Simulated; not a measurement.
# Si: one candidate of a structure search, part 2 of 3

Where does this trial cell of Si go when cell and atoms are let free?

DFT PBE, scalar-relativistic, plane waves, PAW. The steps go on from the part before.

## (4) Another rough relaxation

The end of the coarse run is made exact in the group found at a tolerance of 0.06 Å and reduced to its primitive cell, now 1 atoms.

input.yaml

```yaml
crystal:
  lattice:
    - [1.7105439292, -1.8718622496, 0.0]
    - [1.7105439292, 1.8718622496, 0.0]
    - [0.0, 0.0, 2.5259729154]
  atoms:
    - { symbol: Si, position: [0.0, 0.0, 0.0] }
basis:
  ecutwfc: 420
kpoints:
  mp_grid: { grid: [6, 6, 6] }
hamiltonian:
  xc: pbe
scf:
  occupations: { method: gaussian, width: 0.1 }
  lower_state_search: "off"
output:
  forces: true
  stress: true
  eigenvalues: true
relax:
  adjacent_minimum: "off"
  f_tol: 0.04
  max_steps: 70
  cell: { stress_tol: 0.4 }
```

The run is started by

```
$ dft run input.yaml --threads 1 --pin off --max-ram 2560MiB --backend cpu --events-out ev --progress --plain --runs-dir out
```

The program printed:

```text
Warning: RAYON_NUM_THREADS=1 ignored (pool sized by the plan → 1); use --threads N
Engine: dft, x86_64-unknown-linux-gnu
Pseudopotentials: kind: paw
Pseudopotential: Si, paw, valence charge 4, recommended cutoff 420 eV (normal), Si.paw
Functional definition: PBE
  parameter kappa = 0.804
  parameter beta = 0.06672455060314922
  exchange = pbe_x(kappa = kappa, mu = beta*pi^2/3)
  correlation = pbe_c(beta = beta)
Crystal: 1 atoms, lattice volume = 16.176 Å³
Basis set: ecut = 420 eV, 311 PW (Γ), exchange–correlation on 36×36×36 points (8 copies of the dense FFT grid, shifted against one another)
Bands: 6, of which v1, the nominal top of the filled ones, is band 2 counted from 1 (1 counted from 0)
Symmetry: 8 space group operations
Space group: Cmmm (ITA 65), of the structure as read, at distance tolerance 2.5e-5 Å
k-points: 52 of 216
Non-local potential: Si, projectors of the file, l = 0: 2, l = 1: 2, l = 2: 2
PAW form: soft (Blöchl's): semilocal exchange-correlation on the pseudo side does not see the compensation charge
PAW one-centre angular grid: Si, 110 points (default); XC on 64 Gauss nodes
Initial density: superposition of atomic densities (neutral atoms: chi_scale 0, normalization atom), corrected by the library's trained network
Initial wavefunctions: pseudopotential atomic-orbital guess
Functional: x = pbe(κ = 0.804, μ = 0.2195149727645171), c = pbe(β = 0.06672455060314922)
SCF iter   1: F=—  HF=-635.487697 eV  |F-HF|=—  |Δ(HF+E_count)|=         —  Δρ=2.86e-3  dr2=1.19e-3  ethr=1.77e-3  ⟨swp⟩=5.2  Hψ=2897  notcnv=0
preconditioner: auto → none  [insulator: Δε(μ)=0.172 eV  Ē_g=13.419 eV  σ=0.100 eV  W_gap=0.73  n_scr=0 (ndim 8)  ℏωp=18.5 eV  f_vac=0.000  D(μ)=0.60/eV (n_scr^D=6)  ε∞_Penn≈2.9]
SCF iter   2: F=—  HF=-635.487544 eV  |F-HF|=—  |Δ(HF+E_count)|=   1.53e-4  Δρ=1.24e-3  dr2=2.12e-4  ethr=2.99e-5  ⟨swp⟩=1.2  Hψ=739  notcnv=0
SCF iter   3: F=—  HF=-635.487554 eV  |F-HF|=—  |Δ(HF+E_count)|=   9.90e-6  Δρ=1.25e-4  dr2=1.56e-6  ethr=5.30e-6  ⟨swp⟩=1.7  Hψ=358  notcnv=0
SCF iter   4: F=—  HF=-635.487534 eV  |F-HF|=—  |Δ(HF+E_count)|=   1.96e-5  Δρ=2.88e-5  dr2=7.48e-8  ethr=3.89e-8  ⟨swp⟩=2.1  Hψ=395  notcnv=0
iter 5 did not close the SCF: its close was put off for the readings that it lacked (scf_convergence_deferred on its scf_iter line)
SCF iter   5: F=-635.487534 eV  HF=-635.487534 eV  |F-HF|=5.24e-10  |Δ(HF+E_count)|=   7.68e-8  Δρ=1.94e-6  dr2=3.47e-10  ethr=1.87e-9  ⟨swp⟩=2.2  Hψ=392  notcnv=0
SCF iter   6: F=-635.487534 eV  HF=-635.487534 eV  |F-HF|=6.82e-13  |Δ(HF+E_count)|=  6.50e-10  Δρ=2.14e-7  dr2=5.43e-12  ethr=8.67e-12  ⟨swp⟩=1.5  Hψ=967  notcnv=0
SCF 1 converged in 6 iterations: F = -635.487534 eV  dr2 = 5.43e-12
relax step   1: F+E_penalty+E_count = -635.48753426 eV  Δ(F+E_penalty+E_count) = +0.000e0 eV  max|allowed force component| = 0.000e0 eV/Å  Δτ_max = 0.0000 Å  P = -0.728 GPa  Ω = 16.176 Å³  (6 SCF iters, dr2 threshold 1.00e-7 eV, accepted)
Crystal: 1 atoms, lattice volume = 16.127 Å³
Basis set: ecut = 420 eV, 315 PW (Γ), exchange–correlation on 36×36×36 points (8 copies of the dense FFT grid, shifted against one another)
Initial density: handed on by an earlier stage of this run
Initial wavefunctions: those handed on with the density
iter 1 solved again at ethr=3.61e-6 eV; its pass at ethr=3.10e-3 eV (dr2=1.44e-4 eV) is discarded
SCF iter   1: F=—  HF=-635.486998 eV  |F-HF|=—  |Δ(HF+E_count)|=         —  Δρ=1.16e-3  dr2=1.48e-4  ethr=3.61e-6  ⟨swp⟩=2.0  Hψ=3272  notcnv=0
preconditioner: auto → none  [insulator: Δε(μ)=0.103 eV  Ē_g=13.457 eV  σ=0.100 eV  W_gap=0.53  n_scr=0 (ndim 8)  ℏωp=18.5 eV  f_vac=0.000  D(μ)=0.61/eV (n_scr^D=6)  ε∞_Penn≈2.9]
SCF iter   2: F=—  HF=-635.486995 eV  |F-HF|=—  |Δ(HF+E_count)|=   3.08e-6  Δρ=5.43e-4  dr2=2.80e-5  ethr=3.61e-6  ⟨swp⟩=1.0  Hψ=312  notcnv=0
SCF iter   3: F=—  HF=-635.486975 eV  |F-HF|=—  |Δ(HF+E_count)|=   1.95e-5  Δρ=5.36e-5  dr2=2.28e-7  ethr=7.01e-7  ⟨swp⟩=1.0  Hψ=314  notcnv=0
SCF iter   4: F=-635.486975 eV  HF=-635.486975 eV  |F-HF|=1.78e-10  |Δ(HF+E_count)|=   1.44e-7  Δρ=3.02e-6  dr2=7.79e-10  ethr=2.50e-9  ⟨swp⟩=4.9  Hψ=1469  notcnv=0
SCF 2 converged in 4 iterations: F = -635.486975 eV  dr2 = 7.79e-10
relax step   2: F+E_penalty+E_count = -635.48697520 eV  Δ(F+E_penalty+E_count) = +5.591e-4 eV  max|allowed force component| = 0.000e0 eV/Å  Δτ_max = 0.0000 Å  P = -0.068 GPa  Ω = 16.127 Å³  energy of the carried Pulay correction = +5.609e-6 eV  (4 SCF iters, dr2 threshold 1.00e-7 eV, rejected (line search))
Crystal: 1 atoms, lattice volume = 16.120 Å³
iter 1 solved again at ethr=6.06e-7 eV; its pass at ethr=3.10e-3 eV (dr2=2.43e-5 eV) is discarded
SCF iter   1: F=—  HF=-635.490107 eV  |F-HF|=—  |Δ(HF+E_count)|=         —  Δρ=5.34e-4  dr2=2.44e-5  ethr=6.06e-7  ⟨swp⟩=2.1  Hψ=3284  notcnv=0
preconditioner: auto → none  [insulator: Δε(μ)=0.293 eV  Ē_g=13.452 eV  σ=0.100 eV  W_gap=0.76  n_scr=0 (ndim 8)  ℏωp=18.5 eV  f_vac=0.000  D(μ)=0.55/eV (n_scr^D=0)  ε∞_Penn≈2.9]
SCF iter   2: F=—  HF=-635.490088 eV  |F-HF|=—  |Δ(HF+E_count)|=   1.86e-5  Δρ=2.71e-4  dr2=6.13e-6  ethr=6.06e-7  ⟨swp⟩=1.0  Hψ=312  notcnv=0
SCF iter   3: F=—  HF=-635.490091 eV  |F-HF|=—  |Δ(HF+E_count)|=   2.88e-6  Δρ=6.12e-6  dr2=2.76e-9  ethr=1.53e-7  ⟨swp⟩=1.0  Hψ=312  notcnv=0
SCF iter   4: F=—  HF=-635.490091 eV  |F-HF|=—  |Δ(HF+E_count)|=   7.13e-8  Δρ=7.22e-7  dr2=3.46e-11  ethr=1.60e-11  ⟨swp⟩=4.7  Hψ=908  notcnv=0
SCF iter   5: F=-635.490091 eV  HF=-635.490091 eV  |F-HF|=1.14e-12  |Δ(HF+E_count)|=  1.89e-11  Δρ=1.33e-7  dr2=9.17e-13  ethr=1.00e-12  ⟨swp⟩=1.6  Hψ=885  notcnv=0
SCF 3 converged in 5 iterations: F = -635.490091 eV  dr2 = 9.17e-13
relax step   3: F+E_penalty+E_count = -635.49009139 eV  Δ(F+E_penalty+E_count) = -2.557e-3 eV  max|allowed force component| = 0.000e0 eV/Å  Δτ_max = 0.0000 Å  P = -0.235 GPa  Ω = 16.120 Å³  energy of the carried Pulay correction = +6.709e-6 eV  (5 SCF iters, accepted)
Crystal: 1 atoms, lattice volume = 16.092 Å³
iter 1 solved again at ethr=2.75e-7 eV; its pass at ethr=3.10e-3 eV (dr2=1.10e-5 eV) is discarded
SCF iter   1: F=—  HF=-635.490216 eV  |F-HF|=—  |Δ(HF+E_count)|=         —  Δρ=2.54e-4  dr2=1.13e-5  ethr=2.75e-7  ⟨swp⟩=1.3  Hψ=2968  notcnv=0
preconditioner: auto → none  [insulator: Δε(μ)=0.298 eV  Ē_g=13.466 eV  σ=0.100 eV  W_gap=0.74  n_scr=0 (ndim 8)  ℏωp=18.5 eV  f_vac=0.000  D(μ)=0.54/eV (n_scr^D=0)  ε∞_Penn≈2.9]
SCF iter   2: F=—  HF=-635.490189 eV  |F-HF|=—  |Δ(HF+E_count)|=   2.75e-5  Δρ=8.80e-5  dr2=1.24e-6  ethr=2.75e-7  ⟨swp⟩=1.0  Hψ=317  notcnv=0
SCF iter   3: F=-635.490188 eV  HF=-635.490188 eV  |F-HF|=8.39e-10  |Δ(HF+E_count)|=   4.13e-7  Δρ=7.08e-6  dr2=6.73e-9  ethr=2.50e-9  ⟨swp⟩=2.9  Hψ=1033  notcnv=0
SCF 4 converged in 3 iterations: F = -635.490188 eV  dr2 = 6.73e-9
relax step   4: F+E_penalty+E_count = -635.49018839 eV  Δ(F+E_penalty+E_count) = -9.700e-5 eV  max|allowed force component| = 0.000e0 eV/Å  Δτ_max = 0.0000 Å  P = -0.037 GPa  Ω = 16.092 Å³  energy of the carried Pulay correction = +1.043e-5 eV  (3 SCF iters, dr2 threshold 1.00e-7 eV, accepted)
Initial wavefunctions: pseudopotential atomic-orbital guess (no wavefunctions were taken with the density)
iter 1 solved again at ethr=1.50e-7 eV; its pass at ethr=3.10e-3 eV (dr2=5.98e-6 eV) is discarded
SCF iter   1: F=—  HF=-635.490205 eV  |F-HF|=—  |Δ(HF+E_count)|=         —  Δρ=1.20e-5  dr2=9.46e-9  ethr=1.50e-7  ⟨swp⟩=2.8  Hψ=3824  notcnv=0
preconditioner: auto → none  [insulator: Δε(μ)=0.297 eV  Ē_g=13.466 eV  σ=0.100 eV  W_gap=0.74  n_scr=0 (ndim 8)  ℏωp=18.5 eV  f_vac=0.000  D(μ)=0.54/eV (n_scr^D=0)  ε∞_Penn≈2.9]
SCF iter   2: F=—  HF=-635.490182 eV  |F-HF|=—  |Δ(HF+E_count)|=   2.33e-5  Δρ=5.58e-6  dr2=1.56e-9  ethr=2.36e-10  ⟨swp⟩=2.0  Hψ=420  notcnv=0
SCF iter   3: F=-635.490182 eV  HF=-635.490182 eV  |F-HF|=1.60e-10  |Δ(HF+E_count)|=   5.23e-9  Δρ=1.04e-6  dr2=6.12e-11  ethr=1.60e-11  ⟨swp⟩=4.8  Hψ=1235  notcnv=0
SCF 5 converged in 3 iterations: F = -635.490182 eV  dr2 = 6.12e-11
relax step   5: F+E_penalty+E_count = -635.49018202 eV  Δ(F+E_penalty+E_count) = +6.365e-6 eV  max|allowed force component| = 0.000e0 eV/Å  Δτ_max = 0.0000 Å  P = -0.037 GPa  Ω = 16.092 Å³  stress off target by 8.34e-2 GPa  SCF on the basis re-selected at this cell (its energy is not comparable with the rows above)  (3 SCF iters)
basis re-selected at this cell: Δ(F+E_penalty+E_count) = +6.365e-6 eV, ΔP = -0.001 GPa vs the last step (what re-selecting the basis moved, of the pressure what is left beyond the Pulay correction that the steps carried, after the strain that the cell walked since its last selection, with what the two solves' SCF thresholds leave and, on support functions, any second-order correction that the steps lacked; it is no measure of the basis error at this ecutwfc). This SCF's stress stands 8.34e-2 GPa from its target on what of the cell is left free (relax.cell.stress_tol is 4.00e-1 GPa) and its largest allowed force component is 0.00e0 eV/Å (relax.f_tol is 4.00e-2 eV/Å): within both
SCF converged after 3 iterations
Free energy (F): -635.490182 eV
Harris-Foulkes:  -635.490182 eV  (|F-HF|=1.60e-10)
Internal energy: -635.487486 eV  (E = F + TS)
E sigma→0 (E₀):  -635.488834 eV
Entropy (-TS):   -0.002696 eV (-2.696 meV/atom)
Fermi energy:    9.013678 eV
--- Per-component energies (eV) ---
  E_band       = 14.355679
  E_kinetic    = 40.341899
  E_local      = -5.779275  (includes V_loc(G=0)·N_el)
  E_nonlocal   = 25.632216
  E_hartree    = 1.741032
  E_xc         = -55.513845
  E_vxc        = -47.188031  (∫ρ·V_xc dr)
  E_paw        = -512.408669  (= ΣΔE_a)
  E_vpaw       = -2.133196  (= ΣTr[D̂ρ^β])
  E_aug_tail   = 0.000007  (compensation charges beyond the density's cutoff)
  E_ewald      = -129.500851
  E_smearing   = -0.002696  (= −TS)
  E_closure    = 0.000000  (closes the sum)
  Σ components = -635.490182   (vs F -635.490182, Δ=0.00e0)
--- Forces (eV/Å), atoms counted from 1 ---
  atom   1  Si     0.00000000     0.00000000     0.00000000
  max |Σ_I F_I| component: 2.47e-32 eV/Å
--- Stress (GPa, compression-positive) ---
       -0.083417      -0.000000      -0.000000
       -0.000000      -0.032803       0.000000
       -0.000000       0.000000       0.004263
  P = ⅓ Tr σ = -0.0373 GPa (-0.373 kbar)
--- Band table (eV; the first three rows and the last of 52) ---
  k-point 0: bands = ["-4.4015", "16.2658", "16.3925", "16.4472", "16.4774", "16.8741"]
  k-point 1: bands = ["-3.7869", "10.6607", "16.8774", "16.9526", "17.3820", "21.0722"]
  k-point 2: bands = ["-1.9849", "5.5656", "18.1166", "18.3948", "18.8316", "23.9332"]
  k-point 51: bands = ["8.7629", "9.3564", "10.0860", "12.0902", "13.3731", "14.3492"]
--- Relaxed structure (4 steps of the walk, 3 accepted, 1 SCFs on fresh bases) ---
  F+E_penalty+E_count = -635.49018202 eV   max|allowed force component| = 0.000e0 eV/Å   (the final SCF, on the basis selected at the relaxed cell)
  cell:  # Å, volume = 16.0916 Å³
    - [1.7208036714266062, -1.8481098055799188, 3.7289360629991654e-32]
    - [1.7208036714266062, 1.8481098055799188, 3.044709377880234e-32]
    - [5.001346247268321e-32, -4.6166273051707574e-33, 2.529939282676773]
  atoms:
    - { symbol: Si, position: [0.0, 0.0, 0.0] }
```

Run time: 2.9 s. Hardware: 1 thread of Intel Xeon Platinum 8259CL at 2.50GHz (Skylake/Cascade Lake), shared host; peak memory 0.3 GiB.

Relaxation path:

| step | energy from step 1 (eV/cell) | largest force component (eV/Å) | pressure (GPa) | volume (Å³) |
| --- | --- | --- | --- | --- |
| 1 | 0.0000 | 0.0000 | -0.73 | 16.18 |
| 2 | 0.0006 | 0.0000 | -0.07 | 16.13 |
| 3 | -0.0026 | 0.0000 | -0.23 | 16.12 |
| 4 | -0.0027 | 0.0000 | -0.04 | 16.09 |
| 5 | -0.0026 | 0.0000 | -0.04 | 16.09 |

Step 1 is the start. Step 5 repeats the geometry before it on a plane-wave basis chosen anew for that cell, so its energy need not be comparable with the rows above. Step 2 was tried and not accepted.

Lengths and angles in the start's conventional setting:

|  | before | after | change |
| --- | --- | --- | --- |
| a (Å) | 3.421 | 3.442 | +0.6 % |
| b (Å) | 3.744 | 3.696 | -1.3 % |
| c (Å) | 2.526 | 2.530 | +0.2 % |
| volume (Å³/atom) | 16.18 | 16.09 | -0.5 % |
| shortest distance (Å) | 2.526 | 2.525 | 0.0 % |
| space group (0.01 Å) | Cmmm | Cmmm | same |

Forces and stress were held to the start's 8 operations: a distortion of lower symmetry was not tested.

(Part 2 of 3 ends here.)
